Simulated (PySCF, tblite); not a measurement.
# C₂H₁₃Ge₂NSi: geometry, infrared bands and NMR shifts

Aim: predict the infrared bands and NMR shifts of C₂H₁₃Ge₂NSi (`[CH3][GeH]([CH3])[SiH2][GeH2][NH2]`).

Computed with tblite 0.8.0 and PySCF 2.14.0, with density-fitted response routines of our own, on a single molecule in the gas phase. Atoms are numbered from 0 throughout.

### 1 Starting geometry

19 atoms, charge 0, multiplicity 1; geometry from: force field or distance geometry start.

Bonds of the start (Å): C0–Ge1 1.94, Ge1–C2 1.95, Ge1–Si3 2.31, Si3–Ge4 2.32, Ge4–N5 1.86, C0–H6 1.12, C0–H7 1.11, C0–H8 1.11, Ge1–H9 1.54, C2–H10 1.11, C2–H11 1.10, C2–H12 1.13, Si3–H13 1.47, Si3–H14 1.46, Ge4–H15 1.55, Ge4–H16 1.55, N5–H17 1.04, N5–H18 1.05.

### 2 Optimising the geometry with GFN2-xTB

Job settings and geometry (Å):

```
{"job": {"kind": "relax", "xc": "GFN2-xTB", "basis": "xTB"}, "charge": 0, "multiplicity": 1}
C     -0.905100     1.994700    -0.272500
Ge    -1.406700     0.188000    -0.779300
C     -2.200100    -0.710400     0.761000
Si     0.498500    -0.963400    -1.403200
Ge     1.928500    -1.095000     0.424200
N      2.368200     0.629900     0.966700
H     -1.827200     2.567400    -0.004100
H     -0.218900     1.973600     0.601500
H     -0.405100     2.489000    -1.126200
H     -2.409800     0.216500    -1.945100
H     -2.481000    -1.748000     0.477300
H     -1.489200    -0.727500     1.599900
H     -3.127100    -0.155400     1.075800
H      0.134800    -2.329300    -1.824300
H      1.159300    -0.253600    -2.496800
H      1.220300    -1.839300     1.588500
H      3.217700    -1.851100     0.012100
H      2.836500     1.090200     0.157900
H      3.096800     0.532900     1.720900
```

Started as:

```bash
OMP_NUM_THREADS=1 python probes_run.py task.json out
```

One launch serves the whole session: the jobs run in the order shown.

What it wrote:

```text
step      E/eV     max force
  0    -527.69611    1.425
  1    -527.81949    0.656
  2    -527.87130    0.697
  3    -527.90608    0.444
  4    -527.94602    0.334
  5    -527.96219    0.290
  6    -527.97869    0.359
  7    -527.99641    0.420
  8    -528.01351    0.323
  9    -528.02345    0.218
 10    -528.02836    0.130
 11    -528.03135    0.159
 12    -528.03451    0.168
 13    -528.03735    0.172
 14    -528.03915    0.106
 15    -528.04008    0.064
 16    -528.04063    0.062
 17    -528.04112    0.071
 18    -528.04165    0.072
 19    -528.04214    0.060
 20    -528.04253    0.043
 21    -528.04289    0.048
 22    -528.04329    0.070
 23    -528.04371    0.065
 24    -528.04412    0.053
 25    -528.04449    0.061
 26    -528.04488    0.058
 27    -528.04528    0.065
 28    -528.04563    0.048
 29    -528.04587    0.044
 30    -528.04609    0.040
 31    -528.04637    0.045
 32    -528.04675    0.056
 33    -528.04714    0.050
 34    -528.04743    0.039
 35    -528.04761    0.030
 36    -528.04774    0.026
 37    -528.04788    0.032
 38    -528.04803    0.042
 39    -528.04815    0.038
 40    -528.04824    0.024
 41    -528.04829    0.020
 42    -528.04834    0.017
 43    -528.04839    0.021
 44    -528.04844    0.015
 45    -528.04847    0.013
 46    -528.04850    0.013
 47    -528.04854    0.020
 48    -528.04860    0.026
 49    -528.04869    0.031
 50    -528.04878    0.025
 51    -528.04883    0.013
 52    -528.04885    0.009
```

The steps of the relaxation: (not every step is listed)

```
step  energy from step 0 (eV)  largest force (eV/Å)
   0                   0.0000                1.4250
   1                  -0.1234                0.6564
   2                  -0.1752                0.6974
   3                  -0.2100                0.4440
   4                  -0.2499                0.3336
   5                  -0.2661                0.2897
   6                  -0.2826                0.3594
   7                  -0.3003                0.4199
   8                  -0.3174                0.3228
  11                  -0.3352                0.1593
  14                  -0.3430                0.1064
  17                  -0.3450                0.0714
  20                  -0.3464                0.0426
  23                  -0.3476                0.0652
  26                  -0.3488                0.0580
  29                  -0.3498                0.0436
  32                  -0.3506                0.0557
  35                  -0.3515                0.0304
  38                  -0.3519                0.0418
  41                  -0.3522                0.0196
  44                  -0.3523                0.0151
  47                  -0.3524                0.0198
  48                  -0.3525                0.0263
  49                  -0.3526                0.0314
  50                  -0.3527                0.0248
  51                  -0.3527                0.0130
  52                  -0.3527                0.0094
```

Close pairs (by a distance rule), those that changed most:

```
   bond  before (Å)  after (Å)  change (Å)
 N5–H18       1.053      1.011      -0.042
Ge1–Si3       2.312      2.351      +0.039
 C2–H12       1.125      1.087      -0.038
Ge4–H15       1.553      1.515      -0.038
 C0–Ge1       1.942      1.979      +0.037
 Ge4–N5       1.861      1.829      -0.032
  C0–H6       1.118      1.087      -0.031
 N5–H17       1.042      1.011      -0.031
```

The final coordinates are the input of the step that follows.

### 3 Harmonic vibrations with GFN2-xTB

Job settings and geometry (Å):

```
{"job": {"kind": "ir", "xc": "GFN2-xTB", "basis": "xTB"}, "charge": 0, "multiplicity": 1}
C     -0.954770     2.045992    -0.269882
Ge    -1.374410     0.180756    -0.782233
C     -2.258215    -0.682675     0.765086
Si     0.540978    -1.005580    -1.452377
Ge     2.008165    -1.197793     0.358162
N      2.390600     0.504919     0.905840
H     -1.844695     2.575912     0.060069
H     -0.237320     2.043358     0.547422
H     -0.520931     2.600669    -1.097701
H     -2.420423     0.251590    -1.891940
H     -2.569541    -1.697631     0.532244
H     -1.566540    -0.727676     1.603531
H     -3.136460    -0.126405     1.082196
H      0.207345    -2.340904    -1.956259
H      1.232655    -0.320394    -2.552640
H      1.461116    -1.804094     1.633690
H      3.291690    -2.008058     0.141754
H      2.752416     1.122154     0.191427
H      2.988537     0.595112     1.716055
```

What it wrote:

```text
mode    cm-1     km/mol
  1      11.8      0.51
  2      29.4      0.41
  3      52.7      0.90
  4      95.9      0.58
  5     118.4      1.57
  6     127.0      0.06
  7     139.9      0.31
  8     149.3      3.30
  9     161.4      3.10
 10     214.4     25.18
 11     311.8     20.80
 12     347.8     29.54
 13     378.9      5.36
 14     401.0      5.07
 15     520.5    102.58
 16     556.1     18.42
 17     562.6     80.26
 18     584.6     19.24
 19     586.8     91.50
 20     593.6    277.63
 21     605.0    118.89
 22     630.9    375.91
 23     660.7    106.51
 24     678.9    168.49
 25     737.8     23.40
 26     779.7    380.69
 27     806.4     94.94
 28     818.2    158.55
 29     820.6    183.93
 30     825.9     35.14
 31     871.6    224.63
 32    1326.4      4.07
 33    1329.1      3.23
 34    1463.0      0.21
 35    1466.8      0.30
 36    1468.8      0.83
 37    1473.0      0.45
 38    1513.8     31.90
 39    1737.0    692.54
 40    1817.8    625.52
 41    1893.6    500.94
 42    2189.7    322.92
 43    2219.7    336.90
 44    3004.0     21.13
 45    3009.2     12.71
 46    3010.5     25.80
 47    3014.0     42.75
 48    3015.9     32.52
 49    3016.4     26.09
 50    3413.8      1.09
 51    3436.9      7.35
```

The strongest bands and the atoms that carry them (share of the mass-weighted mode):

```
cm⁻¹  km/mol                                  atoms
 594   277.6            H15 26 %, H9 23 %, H13 23 %
 631   375.9  H16 24 %, H14 20 %, H13 18 %, N5 18 %
 780   380.7                     H14 39 %, H13 38 %
1737   692.5                               H16 95 %
1818   625.5                                H9 98 %
1894   500.9                               H15 95 %
2190   322.9                               H14 96 %
2220   336.9                               H13 96 %
```

### 4 Nuclear shieldings: PBE0/pcSseg-1

Same as in step 3 but for these lines:

```diff
@@ -1,2 +1,2 @@
-{"job": {"kind": "ir", "xc": "GFN2-xTB", "basis": "xTB"}, "charge": 0, "multiplicity": 1}
+{"job": {"kind": "nmr", "xc": "PBE0", "basis": "pcSseg-1"}, "charge": 0, "multiplicity": 1}
 C     -0.954770     2.045992    -0.269882
```

Level: GIAO PBE0/pcSseg-1 NMR shielding, non-relativistic, gas phase.

What it wrote:

```text
coarse grid: 68864 points
cycle   1  E = -4580.8876125455  dE = -1.211e+00  |g| = 1.290e+00  |ddm| = 3.961e+00
cycle   2  E = -4580.7871442839  dE =  1.005e-01  |g| = 1.391e+00  |ddm| = 1.401e+00
cycle   3  E = -4581.0249583403  dE = -2.378e-01  |g| = 1.802e-01  |ddm| = 9.752e-01
cycle   4  E = -4581.0311433837  dE = -6.185e-03  |g| = 7.532e-02  |ddm| = 1.869e-01
cycle   5  E = -4581.0321455790  dE = -1.002e-03  |g| = 8.484e-03  |ddm| = 5.892e-02
cycle   6  E = -4581.0321618601  dE = -1.628e-05  |g| = 2.590e-03  |ddm| = 1.096e-02
cycle   7  E = -4581.0321632837  dE = -1.424e-06  |g| = 6.731e-04  |ddm| = 2.666e-03
final grid: 141248 points
cycle   8  E = -4581.0321225953  dE = -7.643e-08  |g| = 8.020e-04  |ddm| = 2.920e-03
cycle   9  E = -4581.0321225473  dE =  4.800e-08  |g| = 1.041e-03  |ddm| = 1.271e-03
cycle  10  E = -4581.0321226839  dE = -1.366e-07  |g| = 5.797e-05  |ddm| = 6.620e-04
cycle  11  E = -4581.0321226846  dE = -6.876e-10  |g| = 2.018e-05  |ddm| = 6.594e-05
converged SCF energy = -4581.0321226846

GIAO shielding tensors (ppm)
atom      isotropic    diamagn.    paramagn.     s11        s22        s33       span
  0 C      188.697     252.160     -63.462    183.684    188.040    194.368     10.685
  1 Ge    1482.386    2757.836   -1275.450   1408.228   1491.644   1547.285    139.057
  2 C      190.211     251.732     -61.521    184.406    190.828    195.400     10.994
  3 Si     463.273     881.511    -418.238    449.922    461.868    478.029     28.108
  4 Ge    1469.176    2757.034   -1287.857   1327.195   1420.702   1659.632    332.436
  5 N      271.299     316.976     -45.676    234.371    261.541    317.986     83.616
  6 H       31.333      30.033       1.300     25.741     27.977     40.279     14.538
  7 H       30.802      32.935      -2.133     24.590     29.974     37.843     13.254
  8 H       31.472      31.026       0.445     26.391     28.245     39.779     13.388
  9 H       27.318      30.024      -2.706     21.240     21.277     39.436     18.196
 10 H       31.438      30.324       1.114     26.015     28.220     40.080     14.064
 11 H       31.184      32.906      -1.722     25.266     30.292     37.994     12.728
 12 H       31.271      29.787       1.484     25.706     27.900     40.206     14.500
 13 H       28.333      28.826      -0.493     23.997     25.644     35.358     11.361
 14 H       28.256      29.082      -0.827     24.423     25.607     34.739     10.316
 15 H       26.997      30.341      -3.343     21.347     22.401     37.243     15.896
 16 H       26.322      28.211      -1.889     18.755     21.278     38.933     20.178
 17 H       32.396      32.302       0.094     24.647     29.173     43.368     18.722
 18 H       32.010      30.259       1.752     22.939     27.046     46.045     23.106
```

Wall time 57 s (1 thread of Arm Neoverse V1, shared host); peak memory 1 GiB.

The references, computed at this level on geometries of the same kind, shield at (ppm): 1H TMS 31.72, 13C TMS 186.9, 29Si TMS 349.2, 15N NH3 267.7, 73Ge GeMe4 1331. Their shielding less the atom's gives the shift. The references are single molecules in the gas phase, so shifts against H2O, NH3, PH3, H3PO4 or CFCl3 are not on the usual liquid scales and can be off by tens of ppm. Atoms listed in one row are averaged.

```
                    atoms                                environment  σ (ppm)  δ (ppm)
                   C0, C2                 methyl carbon bonded to Ge    189.5     -2.5
                 H15, H16    hydrogen on a germanium bonded to N, Si    26.66     5.06
                       H9  hydrogen on a germanium bonded to 2 C, Si    27.32     4.40
                 H13, H14       hydrogen on a silicon bonded to 2 Ge    28.29     3.42
H6, H7, H8, H10, H11, H12   hydrogen on a methyl carbon bonded to Ge    31.25     0.47
                 H17, H18        hydrogen on a nitrogen bonded to Ge    32.20    -0.49
                      Ge4             germanium bonded to N, Si, 2 H     1469     -138
                      Ge1             germanium bonded to 2 C, Si, H     1482     -151
                      Si3                silicon bonded to 2 Ge, 2 H    463.3   -114.1
                       N5                 nitrogen bonded to Ge, 2 H    271.3     -3.6
```

The run also stored atomic charges by several schemes (e):

```
 atoms  Mulliken    IAO  Hirshfeld  ESP fit
C0, C2     -0.53  -0.67      -0.21    -0.59
   Ge1      0.10   0.54       0.29     0.64
   Si3      0.36   0.15       0.15    -0.17
   Ge4      0.20   0.50       0.27     0.54
    N5     -0.67  -0.81      -0.32    -0.91
```

Mayer bond orders: C0–Ge1 1.01, Ge1–C2 1.00, Ge1–Si3 0.90, Si3–Ge4 0.90, Ge4–N5 0.92.

### 5 Outcome

```
                                                               quantity                              value
                              strongest single infrared mode (GFN2-xTB)              1737 cm⁻¹, 693 km/mol
                                           zero-point energy (GFN2-xTB)                      84.3 kcal/mol
13C shifts against TMS (PBE0/pcSseg-1, means over atoms taken as alike)                           -2.5 ppm
 1H shifts against TMS (PBE0/pcSseg-1, means over atoms taken as alike)  5.06, 4.40, 3.42, 0.47, -0.49 ppm
                              73Ge shifts against GeMe4 (PBE0/pcSseg-1)                     -138, -151 ppm
                                29Si shifts against TMS (PBE0/pcSseg-1)                         -114.1 ppm
                                 15N shifts against NH3 (PBE0/pcSseg-1)                           -3.6 ppm
```

**Reading.** Relaxing lowered the energy by 0.353 eV in 52 steps; the close pair that moved most is N5–H18, from 1.053 to 1.011 Å. All 51 modes are real, so the xTB geometry is a minimum. The strongest single mode, at 1737 cm⁻¹, moves mainly H16. GFN2-xTB is a fitted tight-binding method: band positions and strengths are rough. Its intensities can rank the bands wrongly. At PBE0/pcSseg-1: The widest tensor belongs to Ge4: span 332 ppm, with a paramagnetic part of -1288 ppm. Spin-orbit coupling is left out, which matters for shieldings and couplings at and beside the heavy atoms.
